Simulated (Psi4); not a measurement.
# CH6BNO2 (SMILES OBNCO), step by step

We compute a series of 16 runs (MP2/def2-TZVP, UMP2/def2-TZVP) of CH6BNO2 and its partners. 

The calculation is run with Psi4 1.11.

## (1) The system as given

CH6BNO2 has 11 atoms, charge 0, and is taken as a singlet. SMILES: `OBNCO`. The coordinates come from a PBE0-D4/def2-TZVP relaxation. This is a higher conformer, about 10 kJ/mol above the lowest found by a separate search.

Bond lengths: O1–B2 1.362 Å, B2–N3 1.416 Å, N3–C4 1.423 Å, C4–O5 1.424 Å, O1–H6 0.965 Å, B2–H7 1.197 Å, N3–H8 1.004 Å, C4–H9 1.100 Å, C4–H10 1.096 Å, O5–H11 0.962 Å. Some angles: O1–B2–N3 121.8°, B2–N3–C4 124.5°, N3–C4–O5 109.1°, O1–B2–H7 118.8°, N3–B2–H7 119.3°, B2–O1–H6 111.4°, B2–N3–H8 119.6°, C4–N3–H8 115.8°, N3–C4–H9 110.6°, N3–C4–H10 109.5°.

## (2) The energy at MP2/def2-TZVP (density fitting, density fitting for correlation) (run 1)

Contents of ch6bno2.inp:

```
memory 1.6 GB

molecule m {
  0 1
  O     -0.365300     1.867300     0.524000
  B     -0.151000     0.776300     1.310700
  N      0.041300    -0.514500     0.761600
  C     -0.074500    -0.827100    -0.621300
  O      0.833500    -0.016400    -1.360600
  H     -0.145900     1.684700    -0.397300
  H     -0.135500     0.915900     2.499600
  H      0.344000    -1.265700     1.354800
  H     -1.095800    -0.629000    -0.978300
  H      0.142100    -1.890000    -0.774600
  H      0.672700    -0.158500    -2.298200
  symmetry c1
}

set basis def2-TZVP
set reference rhf
set num_frozen_docc 5

energy('mp2')
```

The run is started by

```sh
$ psi4 ch6bno2.inp ch6bno2.out -n 1
```

ch6bno2.out, shortened:

```text
[...]
  Running in c1 symmetry.
[...]
  Nuclear repulsion =  177.514872584306744
[...]
  Multiplicity = 1
[...]
  Nalpha       = 20
  Nbeta        = 20
[...]
    Number of basis functions: 191
[...]
   @DF-RHF iter   1:  -270.22474935360799   -8.39955e-01   3.47713e-03 DIIS/ADIIS
[...]
   @DF-RHF iter  12:  -270.41515947327537   -5.91172e-12   3.05619e-09 DIIS
[...]
    Orbital Energies [Eh]
    ---------------------
    Doubly Occupied:
       1A    -20.574940     2A    -20.544863     3A    -15.546606
       4A    -11.322994     5A     -7.605511     6A     -1.387739
       7A     -1.343854     8A     -1.188765     9A     -0.905580
      10A     -0.743842    11A     -0.736078    12A     -0.706283
      13A     -0.651600    14A     -0.609367    15A     -0.558936
      16A     -0.554306    17A     -0.528593    18A     -0.487494
      19A     -0.466054    20A     -0.407847
[...]
  @DF-RHF Final Energy:  -270.41515947327537
   => Energetics <=
    Nuclear Repulsion Energy =            177.5148725843067439
    One-Electron Energy =                -722.1175596720590875
    Two-Electron Energy =                 274.1875276144769487
    Total Energy =                       -270.4151594732753665
[...]
 Multipole Moments:
 ------------------------------------------------------------------------------------
     Multipole            Electronic (a.u.)      Nuclear  (a.u.)        Total (a.u.)
 ------------------------------------------------------------------------------------
 L = 1.  Multiply by 2.5417464519 to convert [e a0] to [Debye]
 Dipole X            :          0.2528034           -0.3883805           -0.1355770
 Dipole Y            :          1.9440217           -3.2145404           -1.2705187
 Dipole Z            :          1.1223881           -2.0411157           -0.9187276
 Magnitude           :                                                    1.5737405
[...]
```

Wall time 7.2 s (1 thread of Intel Xeon Platinum 8259CL at 2.50GHz (Skylake/Cascade Lake), shared host); peak memory 0.36 GiB.

## (3) The distorted shape: a single-point energy at MP2/def2-TZVP (density fitting, density fitting for correlation) (run 2)

Contents of input.dat:

```
memory 1600 mb

molecule {
  O
  B 1 R2
  N 2 R3 1 A3
  C 3 R4 2 A4 1 D4
  O 4 R5 3 A5 2 D5
  H 1 R6 2 A6 3 D6
  H 2 R7 1 A7 6 D7
  H 3 R8 4 A8 5 D8
  H 4 R9 3 A9 8 D9
  H 4 R10 9 A10 3 D10
  H 5 R11 4 A11 10 D11

  R2 = 1.362021
  R3 = 1.415858
  A3 = 121.84541
  R4 = 1.2091
  A4 = 124.49312
  D4 = -5.33674
  R5 = 1.424171
  A5 = 109.12683
  D5 = 57.65574
  R6 = 0.964507
  A6 = 111.36355
  D6 = -14.43002
  R7 = 1.197168
  A7 = 118.83181
  D7 = 166.13259
  R8 = 1.0039
  A8 = 115.75669
  D8 = -117.89188
  R9 = 1.099885
  A9 = 110.58218
  D9 = 122.56055
  R10 = 1.095524
  A10 = 108.23494
  D10 = 119.89414
  R11 = 0.961843
  A11 = 108.38129
  D11 = 66.20167
  symmetry c1
}

set {
  reference       rhf
  num_frozen_docc 5
}

energy('mp2/def2-TZVP')
```

The run is started by

```sh
$ psi4 input.dat output.dat -n 1
```

output.dat, shortened:

```text
[...]
  Running in c1 symmetry.
[...]
  Nuclear repulsion =  184.574323746706057
[...]
  Multiplicity = 1
[...]
  Nalpha       = 20
  Nbeta        = 20
[...]
    Number of basis functions: 191
[...]
   @DF-RHF iter   1:  -270.15447444813697   -2.42754e-01   3.66756e-03 DIIS/ADIIS
[...]
   @DF-RHF iter  12:  -270.36337624435635   -8.75389e-12   5.97677e-09 DIIS
[...]
    Orbital Energies [Eh]
    ---------------------
    Doubly Occupied:
       1A    -20.562209     2A    -20.548677     3A    -15.534383
       4A    -11.296816     5A     -7.611790     6A     -1.399715
       7A     -1.345759     8A     -1.261120     9A     -0.897219
      10A     -0.779789    11A     -0.743328    12A     -0.723692
      13A     -0.689445    14A     -0.586749    15A     -0.568281
      16A     -0.554504    17A     -0.533086    18A     -0.494550
      19A     -0.458694    20A     -0.398712
[...]
  @DF-RHF Final Energy:  -270.36337624435635
   => Energetics <=
    Nuclear Repulsion Energy =            184.5743237467060567
    One-Electron Energy =                -735.8983615883855691
    Two-Electron Energy =                 280.9606615973231101
    Total Energy =                       -270.3633762443563455
[...]
 Multipole Moments:
 ------------------------------------------------------------------------------------
     Multipole            Electronic (a.u.)      Nuclear  (a.u.)        Total (a.u.)
 ------------------------------------------------------------------------------------
 L = 1.  Multiply by 2.5417464519 to convert [e a0] to [Debye]
 Dipole X            :          0.5221248           -0.8128363           -0.2907115
 Dipole Y            :          2.0886533           -3.3181585           -1.2295053
 Dipole Z            :         -0.8319961            1.4099700            0.5779739
 Magnitude           :                                                    1.3893345
[...]
```

It took 7.2 s on 1 thread of Intel Xeon Platinum 8259CL at 2.50GHz (Skylake/Cascade Lake), shared host; peak memory 0.36 GiB.

Runs 3 to 9 aren't shown in full; the table further down has their settings and results.

## (4) The distorted shape: a single-point energy at MP2/def2-TZVP (density fitting, density fitting for correlation) (run 10)

Contents of input.dat:

```
memory 1600 MB

molecule mol {
  0 1
  O     -0.42772439     4.23754832     4.12613007
  B     -0.02275608     2.17585712     5.61277761
  N      0.34063825    -0.26340137     4.57512899
  C     -0.14078460    -1.56299248    -1.17408684
  O      1.57508672    -0.03099151    -2.57116137
  H     -0.01311848     3.89248433     2.38512539
  H      0.00653467     2.43966288     7.85947300
  H      0.91265835    -1.68296363     5.69611453
  H     -2.07076189    -1.18863773    -1.84871907
  H      0.26853008    -3.57158238    -1.46378186
  H      1.27121876    -0.29952159    -4.34296858
  units bohr
  symmetry c1
}

set globals {
  basis           def2-TZVP
  num_frozen_docc 5
}

energy_value = energy("mp2")
print_variables()
```

The run is started by

```sh
$ psi4 -i input.dat -o output.dat -n 1
```

output.dat, shortened:

```text
[...]
  Running in c1 symmetry.
[...]
  Nuclear repulsion =  145.710779447608559
[...]
  Multiplicity = 1
[...]
  Nalpha       = 20
  Nbeta        = 20
[...]
    Number of basis functions: 191
[...]
   @DF-RHF iter   1:  -269.79270953642072   -1.49553e+00   4.27682e-03 ADIIS/DIIS
[...]
   @DF-RHF iter  18:  -270.14249050110374   -4.37694e-12   7.87269e-09 DIIS
[...]
    Orbital Energies [Eh]
    ---------------------
    Doubly Occupied:
       1A    -20.639650     2A    -20.521152     3A    -15.526036
       4A    -11.439959     5A     -7.575576     6A     -1.436326
       7A     -1.320211     8A     -1.051811     9A     -0.971486
      10A     -0.763564    11A     -0.712278    12A     -0.708811
      13A     -0.631522    14A     -0.625833    15A     -0.535263
      16A     -0.532945    17A     -0.513141    18A     -0.478792
      19A     -0.369123    20A     -0.320295
[...]
  @DF-RHF Final Energy:  -270.14249050110374
   => Energetics <=
    Nuclear Repulsion Energy =            145.7107794476085587
    One-Electron Energy =                -658.3589953177961434
    Two-Electron Energy =                 242.5057253690839048
    Total Energy =                       -270.1424905011037367
[...]
 Multipole Moments:
 ------------------------------------------------------------------------------------
     Multipole            Electronic (a.u.)      Nuclear  (a.u.)        Total (a.u.)
 ------------------------------------------------------------------------------------
 L = 1.  Multiply by 2.5417464519 to convert [e a0] to [Debye]
 Dipole X            :          0.2791743           -0.5111937           -0.2320194
 Dipole Y            :          1.8843398           -3.5460719           -1.6617321
 Dipole Z            :          0.7306798           -3.5077665           -2.7770867
 Magnitude           :                                                    3.2445951
[...]
```

Wall time 8.4 s (1 thread of Intel Xeon Platinum 8259CL at 2.50GHz (Skylake/Cascade Lake), shared host); peak memory 0.34 GiB.

Runs 11 to 15 aren't shown in full; the table further down has their settings and results.

(Continued in part 2 of 2.)
